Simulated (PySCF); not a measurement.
# CsCl (SMILES [Cl][Cs]): HF/3-21G

What is the vertical singlet–triplet gap of CsCl at HF/3-21G? Input form: a Python script.

Program for the calculation: PySCF 2.14.0.

7 further runs of the same task are left out: 1 that didn't finish, 6 set aside as unsound or not needed.

## Step 1: The system as given

The species is CsCl (2 atoms), meant as a singlet with charge 0. As SMILES, `[Cl][Cs]`. Geometry: the measured bond length.

Bond lengths: Cl1–Cs2 2.906 Å.

## Step 2: The energy at HF/3-21G

Contents of geometry.xyz:

```xyz
2
ClCs
Cl     0.000000     0.000000     0.000000
Cs     0.000000     0.000000     2.906272
```

Contents of calc.py:

```python
from pyscf import gto, scf

mol = gto.Mole()
mol.atom = 'geometry.xyz'
mol.charge = 0
mol.basis = '3-21g'
mol.verbose = 3
mol.max_memory = 1860
mol.build()

hf = scf.RHF(mol)
hf.conv_tol = 1e-10
hf.kernel()
if not hf.converged:
    hf = hf.newton().run(hf.mo_coeff, hf.mo_occ)

e_tot = hf.e_tot
print(f'total energy: {e_tot:.8f} hartree')
```

Run with:

```
OMP_NUM_THREADS=1 python calc.py
```

The log of the run:

```text
converged SCF energy = -7987.46234200533
total energy: -7987.46234201 hartree
```

It took 0.66 s on 1 thread of Arm Neoverse V2, shared host; peak memory 0.12 GiB.

## Step 3: The triplet

Contents of mol.xyz:

```xyz
2

Cl     0.000000     0.000000     0.000000
Cs     0.000000     0.000000     2.906272
```

Contents of calc.py:

```python
from pyscf import gto, scf

system = gto.M(
    atom='mol.xyz',
    basis='3-21g',
    spin=2,
    verbose=4,
    max_memory=1860,
)

myscf = scf.UHF(system)
myscf.conv_tol = 1e-10
myscf.kernel()
if not myscf.converged:
    myscf = myscf.newton().run(myscf.mo_coeff, myscf.mo_occ)

etot = myscf.e_tot
print('E(%s) = %.9f' % ('HF', etot))
```

Run with:

```
OMP_NUM_THREADS=1 python calc.py
```

The log of the run:

```text
PySCF version 2.14.0

[INPUT] num. atoms = 2
[INPUT] num. electrons = 72
[INPUT] charge = 0
[INPUT] spin (= nelec alpha-beta = 2S) = 2
[INPUT] symmetry False subgroup None
[INPUT] Mole.unit = angstrom
[INPUT] Symbol           X                Y                Z      unit          X                Y                Z       unit  Magmom
[INPUT]  1 Cl     0.000000000000   0.000000000000   0.000000000000 AA    0.000000000000   0.000000000000   0.000000000000 Bohr   0.0
[INPUT]  2 Cs     0.000000000000   0.000000000000   2.906272000000 AA    0.000000000000   0.000000000000   5.492058123492 Bohr   0.0

nuclear repulsion = 170.245831157648
number of shells = 22
number of NR pGTOs = 111
number of NR cGTOs = 48
basis = 3-21g
ecp = {}

******** <class 'pyscf.scf.uhf.UHF'> ********
method = UHF
initial guess = minao
damping factor = 0
level_shift factor = 0
DIIS = <class 'pyscf.scf.diis.CDIIS'>
diis_start_cycle = 1
diis_space = 8
diis_damp = 0
SCF conv_tol = 1e-10
SCF conv_tol_grad = None
SCF max_cycles = 50
direct_scf = True
direct_scf_tol = 1e-13
number electrons alpha = 37  beta = 35
Set gradient conv threshold to 1e-05
init E= -7966.08959586305
[... the frontier-level lines of each cycle are left out ...]


cycle= 1 E= -7987.30688530009  delta_E= -21.2  |g|= 0.137  |ddm|= 1.41
cycle= 2 E= -7987.32323515331  delta_E= -0.0163  |g|= 0.0338  |ddm|= 0.33
cycle= 3 E= -7987.32540300171  delta_E= -0.00217  |g|= 0.0104  |ddm|= 0.0877
cycle= 4 E= -7987.32562630234  delta_E= -0.000223  |g|= 0.0022  |ddm|= 0.0339
cycle= 5 E= -7987.32563309307  delta_E= -6.79e-06  |g|= 0.000636  |ddm|= 0.00867
cycle= 6 E= -7987.32563367331  delta_E= -5.8e-07  |g|= 0.000142  |ddm|= 0.00363
cycle= 7 E= -7987.32563370283  delta_E= -2.95e-08  |g|= 2.35e-05  |ddm|= 0.000732
cycle= 8 E= -7987.32563370357  delta_E= -7.4e-10  |g|= 4.87e-06  |ddm|= 9.14e-05
cycle= 9 E= -7987.32563370361  delta_E= -3.55e-11  |g|= 1.32e-06  |ddm|= 2.04e-05
Extra cycle  E= -7987.32563370362  delta_E= -1.18e-11  |g|= 5.41e-07  |ddm|= 4.11e-06
converged SCF energy = -7987.32563370362  <S^2> = 2.0007239  2S+1 = 3.0004825
E(HF) = -7987.325633704
```

Wall time 0.66 s (1 thread of Arm Neoverse V2, shared host); peak memory 0.12 GiB.

## Step 4: Outcome

Level: HF/3-21G.

| quantity | value |
| --- | --- |
| singlet: total energy | -7987.46234 Eh |
| singlet: dipole moment | 13.37 D |
| singlet: HOMO energy | -8.00 eV |
| singlet: LUMO energy | 0.35 eV |
| singlet: HOMO–LUMO gap | 8.35 eV |
| triplet: total energy | -7987.32563 Eh |
| triplet: dipole moment | 1.02 D |
| triplet: HOMO energy (highest over α and β) | -3.18 eV |
| triplet: LUMO energy (lowest over α and β) | -2.29 eV |
| triplet: ⟨S²⟩ | 2.001 |
| vertical energy of the triplet above the singlet | 3.720 eV |

**Reading.** At this shape the triplet lies 3.72 eV (359 kJ/mol) above the singlet. Relativity is left out (singlet) although the molecule holds a heavy atom. Relativity is left out (triplet) although the molecule holds a heavy atom.
